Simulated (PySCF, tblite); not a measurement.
# C₇H₁₁Ga: geometry, infrared bands and NMR shifts

Wanted: the infrared bands and NMR shifts of C₇H₁₁Ga (`[CH3][Ga]([CH3])[C]#CC1CC1`), by calculation.

The runs use tblite 0.8.0 and PySCF 2.14.0, with density-fitted response routines of our own; the level of theory stands in each step. All values are computed, except where a source is named. Atoms are numbered from 0 throughout.

## Step 1: The starting structure

19 atoms, charge 0, multiplicity 1; geometry from: force field or distance geometry start.

Bonds of the start (Å): C0–Ga1 2.10, Ga1–C2 1.98, Ga1–C3 2.17, C3–C4 1.21, C4–C5 1.47, C5–C6 1.50, C6–C7 1.52, C7–C5 1.51, C0–H8 1.11, C0–H9 1.11, C0–H10 1.11, C2–H11 1.11, C2–H12 1.10, C2–H13 1.13, C5–H14 1.12, C6–H15 1.11, C6–H16 1.10, C7–H17 1.10, C7–H18 1.09.

## Step 2: Geometry optimisation with GFN2-xTB

What the job is given:

```
{"job": {"kind": "relax", "xc": "GFN2-xTB", "basis": "xTB"}, "charge": 0, "multiplicity": 1}
C     -2.936200     1.952700    -0.233700
Ga    -2.338500    -0.006200     0.238400
C     -2.887000    -1.853600    -0.204900
C     -0.198300     0.154000    -0.084900
C      0.997000     0.244200    -0.257900
C      2.440900     0.389200    -0.487000
C      3.275000    -0.834500    -0.223900
C      3.288000     0.318300     0.764600
H     -2.230400     2.673500     0.234700
H     -3.911900     2.026100     0.298500
H     -3.022800     2.075000    -1.334900
H     -2.616700    -2.717500     0.428900
H     -2.470400    -1.908000    -1.222300
H     -4.012900    -1.911400    -0.296600
H      2.785200     1.025600    -1.338600
H      4.133800    -0.936800    -0.913800
H      2.705300    -1.728300     0.080300
H      2.825700     0.078000     1.737000
H      4.164500     0.969000     0.823800
```

Run with:

```console
> OMP_NUM_THREADS=1 python probes_run.py task.json out
```

This one command runs all jobs of the session in turn.

What it wrote:

```text
step      E/eV     max force
  0    -588.63277    2.729
  1    -588.84934    2.748
  2    -589.07107    2.492
  3    -589.19266    1.000
  4    -589.24611    0.551
  5    -589.27688    0.501
  6    -589.29619    0.467
  7    -589.31745    0.394
  8    -589.33178    0.358
  9    -589.34494    0.321
 10    -589.35736    0.313
 11    -589.36667    0.248
 12    -589.37467    0.208
 13    -589.38204    0.225
 14    -589.38791    0.239
 15    -589.39292    0.191
 16    -589.39744    0.145
 17    -589.40162    0.215
 18    -589.40532    0.201
 19    -589.40848    0.142
 20    -589.41182    0.135
 21    -589.41535    0.133
 22    -589.41834    0.147
 23    -589.42081    0.123
 24    -589.42323    0.092
 25    -589.42565    0.123
 26    -589.42769    0.102
 27    -589.42926    0.088
 28    -589.43049    0.093
 29    -589.43159    0.100
 30    -589.43271    0.097
 31    -589.43393    0.083
 32    -589.43528    0.072
 33    -589.43653    0.069
 34    -589.43747    0.064
 35    -589.43822    0.060
 36    -589.43912    0.069
 37    -589.44042    0.102
 38    -589.44187    0.100
 39    -589.44293    0.092
 40    -589.44351    0.066
 41    -589.44387    0.058
 42    -589.44440    0.053
 43    -589.44515    0.076
 44    -589.44590    0.068
 45    -589.44648    0.064
 46    -589.44703    0.065
 47    -589.44776    0.057
 48    -589.44865    0.080
 49    -589.44938    0.049
 50    -589.44979    0.042
 51    -589.45008    0.045
 52    -589.45049    0.055
 53    -589.45117    0.070
 54    -589.45194    0.059
 55    -589.45260    0.077
 56    -589.45318    0.081
 57    -589.45380    0.068
 58    -589.45439    0.055
 59    -589.45474    0.035
 60    -589.45487    0.018
 61    -589.45492    0.014
 62    -589.45496    0.014
 63    -589.45501    0.016
 64    -589.45504    0.014
 65    -589.45507    0.010
 66    -589.45509    0.013
 67    -589.45512    0.013
 68    -589.45516    0.018
 69    -589.45519    0.016
 70    -589.45522    0.013
 71    -589.45525    0.010
 72    -589.45527    0.012
 73    -589.45530    0.017
 74    -589.45536    0.026
 75    -589.45545    0.029
 76    -589.45558    0.033
 77    -589.45571    0.030
 78    -589.45584    0.024
 79    -589.45595    0.025
 80    -589.45605    0.026
 81    -589.45615    0.028
 82    -589.45626    0.025
 83    -589.45636    0.023
 84    -589.45645    0.025
 85    -589.45654    0.022
 86    -589.45661    0.020
 87    -589.45666    0.017
 88    -589.45668    0.009
```

Hardware: 1 thread of Arm Neoverse N1, shared host.

Step by step: (not every step is listed)

```tsv
step	energy from step 0 (eV)	largest force (eV/Å)
0	0.0000	2.7294
1	-0.2166	2.7484
2	-0.4383	2.4917
3	-0.5599	0.9997
4	-0.6133	0.5513
5	-0.6441	0.5009
6	-0.6634	0.4669
7	-0.6847	0.3940
8	-0.6990	0.3575
15	-0.7601	0.1909
22	-0.7856	0.1471
29	-0.7988	0.1000
36	-0.8063	0.0693
43	-0.8124	0.0756
50	-0.8170	0.0424
57	-0.8210	0.0676
64	-0.8223	0.0137
71	-0.8225	0.0102
78	-0.8231	0.0235
83	-0.8236	0.0227
84	-0.8237	0.0248
85	-0.8238	0.0217
86	-0.8238	0.0204
87	-0.8239	0.0173
88	-0.8239	0.0094
```

Close pairs (by a distance rule), those that changed most:

```tsv
bond	before (Å)	after (Å)	change (Å)
Ga1–C3	2.170	1.969	-0.201
C0–Ga1	2.102	2.036	-0.066
Ga1–C2	1.977	2.036	+0.059
C4–C5	1.469	1.430	-0.039
C2–H13	1.131	1.094	-0.038
C5–H14	1.117	1.085	-0.033
C6–H15	1.106	1.080	-0.026
C6–C7	1.519	1.494	-0.025
```

The next job starts from the end point, and lists it.

## Step 3: Infrared spectrum with GFN2-xTB

What the job is given:

```
{"job": {"kind": "ir", "xc": "GFN2-xTB", "basis": "xTB"}, "charge": 0, "multiplicity": 1}
C     -3.079024     1.871098    -0.177766
Ga    -2.071666     0.104064    -0.269604
C     -2.914221    -1.749400    -0.248128
C     -0.108368     0.197564    -0.387714
C      1.101532     0.286923    -0.438991
C      2.528475     0.371479    -0.483434
C      3.349758    -0.861255    -0.204705
C      3.309563     0.243870     0.799748
H     -2.491124     2.629753     0.345674
H     -4.035061     1.752319     0.339773
H     -3.289841     2.252738    -1.180756
H     -2.557435    -2.332749     0.605375
H     -2.657483    -2.307445    -1.152923
H     -4.003938    -1.683039    -0.184486
H      2.905674     1.063661    -1.228565
H      4.250575    -1.007008    -0.782134
H      2.819407    -1.773853     0.022619
H      2.750861     0.083278     1.709689
H      4.182511     0.867252     0.924031
```

What it wrote:

```text
mode    cm-1     km/mol
  1     -22.7      0.04
  2       2.3      0.03
  3      33.9      0.04
  4      40.6      0.72
  5      58.2      2.27
  6     109.8      2.27
  7     127.3      4.61
  8     134.8      5.79
  9     197.3     10.76
 10     216.7     22.53
 11     316.0     28.33
 12     466.8     10.57
 13     469.2      1.78
 14     494.9     32.10
 15     523.6     75.31
 16     569.9      1.05
 17     602.8     54.00
 18     617.5    139.68
 19     660.3    194.26
 20     799.3      2.01
 21     852.7      0.93
 22     858.4      9.26
 23     948.5      3.54
 24    1019.3      8.34
 25    1068.1      1.72
 26    1069.6      9.19
 27    1076.3      0.42
 28    1113.4      0.23
 29    1154.0      0.10
 30    1235.9      2.88
 31    1258.7      3.35
 32    1267.6      2.67
 33    1361.1      0.71
 34    1433.0      0.00
 35    1440.0      0.13
 36    1440.4      1.02
 37    1449.9      1.36
 38    1451.7      0.21
 39    1478.7      0.16
 40    2233.2    185.41
 41    2936.2     13.86
 42    2937.5      9.64
 43    2939.1     22.10
 44    2940.0     32.87
 45    2945.5     50.07
 46    2947.5     37.78
 47    3021.2     27.13
 48    3085.5     27.68
 49    3086.2     24.91
 50    3093.5      9.85
 51    3110.5     61.86
```

Hardware: 1 thread of Arm Neoverse N1, shared host.

Which atoms move in the most intense modes:

```tsv
cm⁻¹	km/mol	atoms
524	75.3	C2 30 %, C0 30 %, Ga1 25 %
603	54.0	H13 24 %, H9 20 %, H8 19 %, H12 11 %
618	139.7	H10 25 %, H11 19 %, H12 16 %
660	194.3	H13 24 %, H9 20 %, H8 17 %, C2 10 %
2233	185.4	C4 56 %, C3 43 %
2946	50.1	H12 35 %, H11 22 %, H9 17 %
2948	37.8	H8 73 %
3110	61.9	H16 31 %, H17 27 %, H15 16 %, H18 15 %
```

## Step 4: Shielding tensors: PBE0/pcSseg-1

Settings changed since step 3:

```diff
@@ -1,2 +1,2 @@
-{"job": {"kind": "ir", "xc": "GFN2-xTB", "basis": "xTB"}, "charge": 0, "multiplicity": 1}
+{"job": {"kind": "nmr", "xc": "PBE0", "basis": "pcSseg-1"}, "charge": 0, "multiplicity": 1}
 C     -3.079024     1.871098    -0.177766
```

Method: GIAO PBE0/pcSseg-1 NMR shielding, non-relativistic, gas phase.

What it wrote:

```text
coarse grid: 70872 points
cycle   1  E = -2197.1639043912  dE =  2.168e-01  |g| = 1.111e+00  |ddm| = 4.274e+00
cycle   2  E = -2197.0858423771  dE =  7.806e-02  |g| = 1.318e+00  |ddm| = 1.910e+00
cycle   3  E = -2197.3143888752  dE = -2.285e-01  |g| = 8.153e-02  |ddm| = 1.162e+00
cycle   4  E = -2197.3148616014  dE = -4.727e-04  |g| = 3.529e-02  |ddm| = 8.441e-02
cycle   5  E = -2197.3151347977  dE = -2.732e-04  |g| = 6.795e-03  |ddm| = 3.215e-02
cycle   6  E = -2197.3151377873  dE = -2.990e-06  |g| = 6.000e-03  |ddm| = 1.047e-02
cycle   7  E = -2197.3151467099  dE = -8.923e-06  |g| = 8.227e-04  |ddm| = 4.489e-03
final grid: 150840 points
cycle   8  E = -2197.3151594209  dE =  2.485e-07  |g| = 1.338e-03  |ddm| = 2.480e-03
cycle   9  E = -2197.3151580967  dE =  1.324e-06  |g| = 2.653e-03  |ddm| = 3.093e-03
cycle  10  E = -2197.3151598484  dE = -1.752e-06  |g| = 3.675e-04  |ddm| = 2.041e-03
cycle  11  E = -2197.3151598849  dE = -3.649e-08  |g| = 2.065e-05  |ddm| = 3.537e-04
cycle  12  E = -2197.3151598850  dE = -1.110e-10  |g| = 2.699e-06  |ddm| = 2.325e-05
converged SCF energy = -2197.3151598850

GIAO shielding tensors (ppm)
atom      isotropic    diamagn.    paramagn.     s11        s22        s33       span
  0 C      183.339     253.038     -69.699    167.590    185.620    196.808     29.219
  1 Ga    1182.512    2640.366   -1457.854    906.196   1305.919   1335.421    429.225
  2 C      183.844     252.607     -68.764    167.428    188.693    195.409     27.982
  3 C       91.239     267.440    -176.201     -3.183      5.456    271.446    274.629
  4 C       62.026     262.821    -200.795    -35.088    -28.442    249.607    284.695
  5 C      183.299     251.683     -68.384    153.427    167.623    228.847     75.420
  6 C      175.091     255.675     -80.584    143.194    173.321    208.757     65.563
  7 C      175.126     254.781     -79.655    143.767    173.866    207.743     63.976
  8 H       31.042      32.216      -1.174     25.970     29.260     37.895     11.925
  9 H       31.177      28.450       2.726     26.362     28.699     38.470     12.108
 10 H       31.345      29.401       1.944     27.252     28.061     38.722     11.470
 11 H       31.331      31.802      -0.471     26.719     28.887     38.387     11.668
 12 H       31.293      30.870       0.423     26.666     28.741     38.474     11.808
 13 H       31.145      27.948       3.197     26.110     28.897     38.430     12.320
 14 H       30.319      30.587      -0.268     22.584     28.227     40.147     17.563
 15 H       30.991      30.026       0.965     25.349     26.552     41.072     15.723
 16 H       31.050      32.442      -1.392     25.481     28.666     39.003     13.523
 17 H       31.057      32.405      -1.348     25.611     28.748     38.812     13.201
 18 H       30.937      30.002       0.935     25.394     26.420     40.996     15.602
```

Run time: 91 s. Hardware: 1 thread of Arm Neoverse N1, shared host; peak memory 1.1 GiB.

Shifts follow as δ = σ(reference) − σ, with reference shieldings (ppm) from runs at the same level and on the same kind of geometry: 1H TMS 31.72, 13C TMS 186.9. The references are single molecules in the gas phase. Atoms listed in one row are averaged.

```tsv
atoms	environment	σ (ppm)	δ (ppm)
C4	alkyne carbon	62.0	124.9
C3	alkyne carbon	91.2	95.7
C6, C7	three-membered-ring carbon	175.1	11.8
C5	three-membered-ring carbon	183.3	3.6
C0, C2	methyl carbon bonded to Ga	183.6	3.3
H14	hydrogen on a three-membered-ring carbon	30.32	1.40
H15, H18	hydrogen on a three-membered-ring carbon	30.96	0.75
H16, H17	hydrogen on a three-membered-ring carbon	31.05	0.66
H8, H9, H10, H11, H12, H13	hydrogen on a methyl carbon bonded to Ga	31.22	0.49
Ga1	Ga bonded to 3 C	1183	–
```

Charges from the same density, by scheme (e):

```tsv
atoms	Mulliken	IAO	Hirshfeld	ESP fit
C0, C2	-0.68	-0.72	-0.24	-0.87
Ga1	0.92	0.83	0.51	1.03
C3	-0.50	-0.36	-0.24	-0.58
C4	0.12	-0.02	-0.05	0.02
C5	-0.33	-0.15	-0.03	-0.02
C6, C7	-0.18	-0.28	-0.08	-0.31
```

Mayer bond orders: C0–Ga1 0.90, Ga1–C2 0.91, Ga1–C3 0.81, C3–C4 2.50, C4–C5 1.09, C5–C6 0.93, C6–C7 0.98, C7–C5 0.93.

Ring of atoms C5, C6, C7: NICS(0) -43.7, NICS(1) -8.5, NICS(1)zz -23.0 ppm (means of both faces).

In rings of three or four atoms NICS is ruled by the nearby σ bonds, so it says little on aromaticity.

Orbitals, density, ELF and potential are computed afterwards from the orbital file.

Frontier orbitals at PBE0/pcSseg-1, with the share of their density that lies nearest to each atom:

```tsv
orbital	energy (eV)	lies on
HOMO	-6.82	C3 35 %; C4 27 %; C5, C6 about 7 % each
LUMO	-1.11	Ga1 52 %; C3, C4 about 11 % each
```

ELF in a plane through or near 8 of the atoms.

Ten even steps from '0' (0.00) to '9' (1.00):
```
0000000000000000000000000000
0000000000000000000000000000
0000000000000000000000000000
0000000000000000003200000000
0000000000000000047632000000
0000000000000000037765100000
0000000011013320015416420000
0000231265357764137845530000
0000121464868867313764210000
0000002431913558156131000000
0000465275668758156120000000
0002894563036665223743210000
0001776797003431158768970000
0000114999100000036379990000
0000001798000000038857960000
0000000131000000026732210000
0000000000000000001110000000
0000000000000000000000000000
0000000000000000000000000000
0000000000000000000000000000
```
The map spans 13.7 Å across and 10.3 Å up, centred on the molecule. Atoms in the plane (x, y in Å): C0 (3.2, 1.7), Ga1 (2.1, 0.0), C2 (2.8, -1.9), C3 (0.1, 0.2), C4 (-1.1, 0.3), C5 (-2.5, 0.5), C6 (-3.4, -0.7), H16 (-2.9, -1.6).

On the surface of density 0.002 e/bohr³ the electrostatic potential runs from -1.13 V near C3 to 1.95 V near Ga1.

## Step 5: What came out

```
                                                               quantity                            value
                              strongest single infrared mode (GFN2-xTB)             660 cm⁻¹, 194 km/mol
                                           zero-point energy (GFN2-xTB)                    92.5 kcal/mol
13C shifts against TMS (PBE0/pcSseg-1, means over atoms taken as alike)  124.9, 95.7, 11.8, 3.6, 3.3 ppm
 1H shifts against TMS (PBE0/pcSseg-1, means over atoms taken as alike)       1.40, 0.75, 0.66, 0.49 ppm
                                       shieldings of Ga (PBE0/pcSseg-1)                   Ga1 1182.5 ppm
                                  surface potential, least and greatest               -1.13 V and 1.95 V
```

The optimisation took 88 steps and gained 0.824 eV; among the close pairs (by a distance rule), Ga1–C3 changed most, from 2.170 to 1.969 Å. The lowest mode is imaginary (23i cm⁻¹), so the xTB geometry is not a minimum. The strongest single mode, at 660 cm⁻¹, is carried by H13, H9, H8, C2. Unscaled tight-binding wavenumbers are off by several per cent, some by more. Its intensities can rank the bands wrongly. At PBE0/pcSseg-1: Shielding is most anisotropic at Ga1 (span 429 ppm, paramagnetic term -1458 ppm). By nearest atom (PBE0/pcSseg-1), the HOMO sits on C3 35 %; C4 27 % and the LUMO on Ga1 52 %; C3, C4 about 11 % each. Spin-orbit coupling is left out, which matters for shieldings and couplings at and beside the heavy atoms.
